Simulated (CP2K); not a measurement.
# AlSi2NH8 (SMILES N[SiH2][SiH2][AlH2]), step by step

We compute energy and gradient (GFN1-xTB), then energy and forces, then energy and forces, then energy and gradient, then energy and forces, then energy and forces of AlSi2NH8. 

The results are computed with CP2K 2026.2.

3 further runs of the same task are left out: 1 that didn't finish, 2 set aside as unsound or not needed.

## (1) The system as given

AlSi2NH8: 12 atoms, total charge 0, spin state singlet. SMILES: `N[SiH2][SiH2][AlH2]`. One bond was lengthened or shortened from a relaxed shape.

Bond lengths: N1–Si2 1.729 Å, Si2–Si3 2.356 Å, Si3–Al4 2.417 Å, N1–H5 0.907 Å, N1–H6 1.007 Å, Si2–H7 1.468 Å, Si2–H8 1.465 Å, Si3–H9 1.489 Å, Si3–H10 1.486 Å, Al4–H11 1.574 Å, Al4–H12 1.570 Å. Some angles: N1–Si2–Si3 112.4°, Si2–Si3–Al4 106.2°, N1–Si2–H7 103.9°, N1–Si2–H8 103.4°, Si3–Si2–H7 111.5°, Si3–Si2–H8 116.0°, Si2–N1–H5 118.2°, Si2–N1–H6 119.1°, Si2–Si3–H9 109.0°, Si2–Si3–H10 109.2°.

## (2) Energy and gradient at GFN1-xTB (run 1)

File molecule.inp:

```
&GLOBAL
  PROJECT molecule
  RUN_TYPE ENERGY_FORCE
  PRINT_LEVEL MEDIUM
&END GLOBAL

&FORCE_EVAL
  METHOD Quickstep
  &DFT
    &QS
      METHOD XTB
      EPS_DEFAULT 1.0E-10
      &XTB
        GFN_TYPE 1
        CHECK_ATOMIC_CHARGES F
      &END XTB
    &END QS
    # no periodic images
    &POISSON
      PERIODIC NONE
      POISSON_SOLVER ANALYTIC
    &END POISSON
    # self-consistent field
    &SCF
      SCF_GUESS ATOMIC
      EPS_SCF 1.0E-06
      MAX_SCF 100
      ADDED_MOS 2
      &DIAGONALIZATION
        ALGORITHM STANDARD
      &END DIAGONALIZATION
      &MIXING
        METHOD BROYDEN_MIXING
        ALPHA 0.2
        NBUFFER 8
      &END MIXING
    &END SCF
    # extra output
    &PRINT
      &MOMENTS
        PERIODIC F
        REFERENCE COM
        MAX_MOMENT 1
      &END MOMENTS
      &MO ON
        ENERGIES T
        OCCUPATION_NUMBERS T
        NDIGITS 6
        &EACH
          QS_SCF 0
        &END EACH
        ADD_LAST NUMERIC
      &END MO
      &HIRSHFELD OFF
      &END HIRSHFELD
    &END PRINT
  &END DFT
  &SUBSYS
    &CELL
      ABC 13.1 12.7 12.7
      PERIODIC NONE
    &END CELL
    &COORD
      N      5.188665     7.871635     6.381440
      Si     5.129445     6.540735     5.279320
      Si     7.133325     5.301635     5.259930
      Al     7.873695     5.183885     7.558100
      H      5.326979     7.694684     7.260606
      H      5.701075     8.698445     6.122320
      H      4.003355     5.733495     5.763410
      H      4.749535     7.168125     4.010650
      H      8.098305     5.954315     4.331960
      H      6.897155     4.001555     4.581030
      H      7.042665     5.895575     8.689350
      H      9.096645     4.507505     8.274120
    &END COORD
  &END SUBSYS
  &PRINT
    &FORCES ON
    &END FORCES
  &END PRINT
&END FORCE_EVAL
```

On the command line:

```console
OMP_NUM_THREADS=1 cp2k.psmp -i molecule.inp -o molecule.out
```

The log of the run, cut to the lines that bear on the results:

```text
CP2K| version string:                                       CP2K version 2026.2
[...]
 GLOBAL| Method name                                                        CP2K
[...]
 GLOBAL| Run type                                                   ENERGY_FORCE
[...]
                             - Atoms:                                         12
[...]
                             - Spherical basis functions:                     47
[...]
 Number of electrons:                                                         24
[...]
     1 NoMix/Diag. 0.20E+00    0.0     0.55372730       -12.4389957522 -1.24E+01
[...]
    36 Broy./Diag. 0.20E+00    0.0     0.00000048       -12.4973721022 -1.78E-07
  *** SCF run converged in    36 steps ***
[...]
 TB_DIPOLE| Moment [Debye]          0.06317401       0.89098372      -0.49127802
 TB_DIPOLE| Derivative [a.u.]       0.00000000       0.00000000       0.00000000
[...]
 ENERGY| Total FORCE_EVAL ( QS ) energy [hartree]            -12.497372102363730
 FORCES| Atomic forces [hartree/bohr]
 FORCES|   Atom     x               y               z               |f|
 FORCES|      1 -9.42348761E-03  1.59389251E-02 -1.19648948E-01   1.21073210E-01
 FORCES|      2 -2.41300057E-03 -1.94920509E-03 -6.76350640E-03   7.44089988E-03
 FORCES|      3 -1.72870970E-03  1.44172223E-03  5.87136550E-03   6.28807865E-03
 FORCES|      4  5.01321708E-04 -1.32314149E-03 -4.55742847E-03   4.77202065E-03
 FORCES|      5  1.44892562E-02 -1.87318378E-02  1.24165249E-01   1.26403439E-01
 FORCES|      6 -2.12521363E-03  6.84248482E-03  5.95777943E-04   7.18965110E-03
 FORCES|      7 -6.61969739E-04  1.54211576E-03 -1.88992367E-03   2.52747630E-03
 FORCES|      8 -2.18869544E-03 -1.36978490E-03  1.58493490E-03   3.02963975E-03
 FORCES|      9 -6.47558031E-04 -3.27950731E-03 -3.89444865E-06   3.34283035E-03
 FORCES|     10  3.48857301E-03  8.42762879E-04 -1.30604876E-03   3.81918241E-03
 FORCES|     11 -3.20716253E-03  2.57440568E-03  2.36583751E-03   4.74453825E-03
 FORCES|     12  3.91664631E-03 -2.52893987E-03 -4.13415568E-04   4.68044524E-03
 FORCES| Sum     1.04950770E-16  3.07913417E-17 -6.88468380E-17
[...]
```

Wall time 1.1 s (1 thread of AMD EPYC 7R43 (Zen 3), shared host); peak memory 0.19 GiB.

## (3) Energy and forces at GFN1-xTB (run 2)

File run.inp:

```
&GLOBAL
  PROJECT run
  RUN_TYPE ENERGY_FORCE
  PRINT_LEVEL MEDIUM
&END GLOBAL

&FORCE_EVAL
  METHOD QUICKSTEP
  &DFT
    &QS
      METHOD XTB
      EPS_DEFAULT 1.0E-10
      &XTB
        GFN_TYPE 1
        CHECK_ATOMIC_CHARGES F
      &END XTB
    &END QS
    &POISSON
      PERIODIC NONE
      POISSON_SOLVER ANALYTIC
    &END POISSON
    &SCF
      SCF_GUESS ATOMIC
      EPS_SCF 1.0E-06
      MAX_SCF 100
      ADDED_MOS 2
      &DIAGONALIZATION
        ALGORITHM STANDARD
      &END DIAGONALIZATION
      &MIXING
        METHOD BROYDEN_MIXING
        ALPHA 0.2
        NBUFFER 8
      &END MIXING
    &END SCF
    &PRINT
      &MOMENTS
        PERIODIC F
        REFERENCE COM
        MAX_MOMENT 1
      &END MOMENTS
      &MO ON
        ENERGIES T
        OCCUPATION_NUMBERS T
        NDIGITS 6
        &EACH
          QS_SCF 0
        &END EACH
        ADD_LAST NUMERIC
      &END MO
      &HIRSHFELD OFF
      &END HIRSHFELD
    &END PRINT
  &END DFT
  &SUBSYS
    &CELL
      ABC 13.1 12.7 12.7
      PERIODIC NONE
    &END CELL
    &COORD
      N      5.188665     7.871635     6.381440
      Si     5.129445     6.540735     5.279320
      Si     7.133325     5.301635     5.259930
      Al     7.873695     5.183885     7.558100
      H      5.334661     7.684856     7.309438
      H      5.701075     8.698445     6.122320
      H      4.003355     5.733495     5.763410
      H      4.749535     7.168125     4.010650
      H      8.098305     5.954315     4.331960
      H      6.897155     4.001555     4.581030
      H      7.042665     5.895575     8.689350
      H      9.096645     4.507505     8.274120
    &END COORD
  &END SUBSYS
  &PRINT
    &FORCES ON
    &END FORCES
  &END PRINT
&END FORCE_EVAL
```

On the command line:

```console
OMP_NUM_THREADS=1 cp2k.psmp -i run.inp -o run.out
```

The log of the run, cut to the lines that bear on the results:

```text
CP2K| version string:                                       CP2K version 2026.2
[...]
 GLOBAL| Method name                                                        CP2K
[...]
 GLOBAL| Run type                                                   ENERGY_FORCE
[...]
                             - Atoms:                                         12
[...]
                             - Spherical basis functions:                     47
[...]
 Number of electrons:                                                         24
[...]
     1 NoMix/Diag. 0.20E+00    0.0     0.56049071       -12.4464894025 -1.24E+01
[...]
    33 Broy./Diag. 0.20E+00    0.0     0.00000098       -12.5057465242  1.08E-06
  *** SCF run converged in    33 steps ***
[...]
 TB_DIPOLE| Moment [Debye]          0.05318068       0.90799860      -0.46844527
 TB_DIPOLE| Derivative [a.u.]       0.00000000       0.00000000       0.00000000
[...]
 ENERGY| Total FORCE_EVAL ( QS ) energy [hartree]            -12.505746667967694
 FORCES| Atomic forces [hartree/bohr]
 FORCES|   Atom     x               y               z               |f|
 FORCES|      1  6.18979612E-05  2.22891029E-03 -5.16456772E-02   5.16937892E-02
 FORCES|      2 -2.36617193E-03 -2.21858117E-03 -6.20146870E-03   6.99850598E-03
 FORCES|      3 -1.76017637E-03  1.45623476E-03  5.85873204E-03   6.28836876E-03
 FORCES|      4  5.01489080E-04 -1.31980801E-03 -4.64318075E-03   4.85309303E-03
 FORCES|      5  4.66100543E-03 -4.80350955E-03  5.41460061E-02   5.45581218E-02
 FORCES|      6 -1.82984926E-03  6.75435151E-03  1.90739997E-03   7.25312258E-03
 FORCES|      7 -6.53412918E-04  1.52481224E-03 -1.91038060E-03   2.53012941E-03
 FORCES|      8 -2.16319171E-03 -1.24955819E-03  1.73886613E-03   3.04375582E-03
 FORCES|      9 -6.40490291E-04 -3.28677994E-03  9.55189293E-06   3.34861783E-03
 FORCES|     10  3.50312556E-03  8.40828759E-04 -1.29402512E-03   3.82797371E-03
 FORCES|     11 -3.22617198E-03  2.59676988E-03  2.42233639E-03   4.79782378E-03
 FORCES|     12  3.91194642E-03 -2.52367059E-03 -3.88160214E-04   4.67149937E-03
 FORCES| Sum    -2.62810607E-16 -3.03576608E-18 -2.90620392E-16
[...]
```

It took 1.1 s on 1 thread of AMD EPYC 7R43 (Zen 3), shared host; peak memory 0.19 GiB.

## (4) Energy and gradient at GFN1-xTB (run 3)

File gas.inp:

```
&GLOBAL
   PROJECT gas
   RUN_TYPE ENERGY_FORCE
   PRINT_LEVEL MEDIUM
&END GLOBAL

&FORCE_EVAL
   METHOD QUICKSTEP
   &DFT
      CHARGE 0
      MULTIPLICITY 1
      &QS
         METHOD XTB
         EPS_DEFAULT 1.0E-10
         &XTB
            GFN_TYPE 1
            CHECK_ATOMIC_CHARGES F
         &END XTB
      &END QS
      &POISSON
         PERIODIC NONE
         POISSON_SOLVER ANALYTIC
      &END POISSON
      &SCF
         SCF_GUESS ATOMIC
         EPS_SCF 1.0E-06
         MAX_SCF 100
         ADDED_MOS 2
         &DIAGONALIZATION
            ALGORITHM STANDARD
         &END DIAGONALIZATION
         &MIXING
            METHOD BROYDEN_MIXING
            ALPHA 0.2
            NBUFFER 8
         &END MIXING
      &END SCF
      &PRINT
         &MOMENTS
            PERIODIC F
            REFERENCE COM
            MAX_MOMENT 1
         &END MOMENTS
         &MO ON
            ENERGIES T
            OCCUPATION_NUMBERS T
            NDIGITS 6
            &EACH
               QS_SCF 0
            &END EACH
            ADD_LAST NUMERIC
         &END MO
         &HIRSHFELD OFF
         &END HIRSHFELD
      &END PRINT
   &END DFT
   &SUBSYS
      &CELL
         ABC [angstrom] 13.1 12.7 12.7
         PERIODIC NONE
      &END CELL
      &COORD
         N      5.188665     7.871635     6.381440
         Si     5.129445     6.540735     5.279320
         Si     7.133325     5.301635     5.259930
         Al     7.873695     5.183885     7.558100
         H      5.342343     7.675027     7.358269
         H      5.701075     8.698445     6.122320
         H      4.003355     5.733495     5.763410
         H      4.749535     7.168125     4.010650
         H      8.098305     5.954315     4.331960
         H      6.897155     4.001555     4.581030
         H      7.042665     5.895575     8.689350
         H      9.096645     4.507505     8.274120
      &END COORD
   &END SUBSYS
   &PRINT
      &FORCES ON
      &END FORCES
   &END PRINT
&END FORCE_EVAL
```

On the command line:

```console
OMP_NUM_THREADS=1 cp2k.psmp gas.inp > gas.out
```

The log of the run, cut to the lines that bear on the results:

```text
CP2K| version string:                                       CP2K version 2026.2
[...]
 GLOBAL| Method name                                                        CP2K
[...]
 GLOBAL| Run type                                                   ENERGY_FORCE
[...]
                             - Atoms:                                         12
[...]
                             - Spherical basis functions:                     47
[...]
 Number of electrons:                                                         24
[...]
     1 NoMix/Diag. 0.20E+00    0.0     0.56782039       -12.4481341350 -1.24E+01
[...]
    41 Broy./Diag. 0.20E+00    0.0     0.00000008       -12.5083806735 -3.48E-07
  *** SCF run converged in    41 steps ***
[...]
 TB_DIPOLE| Moment [Debye]          0.04296844       0.92510038      -0.44784914
 TB_DIPOLE| Derivative [a.u.]       0.00000000       0.00000000       0.00000000
[...]
 ENERGY| Total FORCE_EVAL ( QS ) energy [hartree]            -12.508380637752646
 FORCES| Atomic forces [hartree/bohr]
 FORCES|   Atom     x               y               z               |f|
 FORCES|      1  6.25488509E-03 -7.18859810E-03 -5.09464989E-03   1.08053222E-02
 FORCES|      2 -2.30549608E-03 -2.45311665E-03 -5.61821025E-03   6.54960914E-03
 FORCES|      3 -1.78758842E-03  1.47073597E-03  5.85092636E-03   6.29220756E-03
 FORCES|      4  4.94422825E-04 -1.30825822E-03 -4.72710901E-03   4.92966054E-03
 FORCES|      5 -1.91128762E-03  4.73768618E-03  5.64271801E-03   7.61176440E-03
 FORCES|      6 -1.50273864E-03  6.71618358E-03  3.13571338E-03   7.56293883E-03
 FORCES|      7 -6.44062937E-04  1.51389961E-03 -1.92750713E-03   2.53416512E-03
 FORCES|      8 -2.14189745E-03 -1.13439701E-03  1.88063198E-03   3.06779366E-03
 FORCES|      9 -6.34497198E-04 -3.29364509E-03  2.24901219E-05   3.35427943E-03
 FORCES|     10  3.51577894E-03  8.40351569E-04 -1.28223397E-03   3.83549427E-03
 FORCES|     11 -3.24347877E-03  2.61716532E-03  2.48124534E-03   4.85039043E-03
 FORCES|     12  3.90596026E-03 -2.51800716E-03 -3.64014950E-04   4.66147965E-03
 FORCES| Sum    -1.10588622E-16  5.81132364E-17  3.52474126E-16
[...]
```

It took 1.1 s on 1 thread of AMD EPYC 7R43 (Zen 3), shared host; peak memory 0.19 GiB.

[end of part 1 of 2]
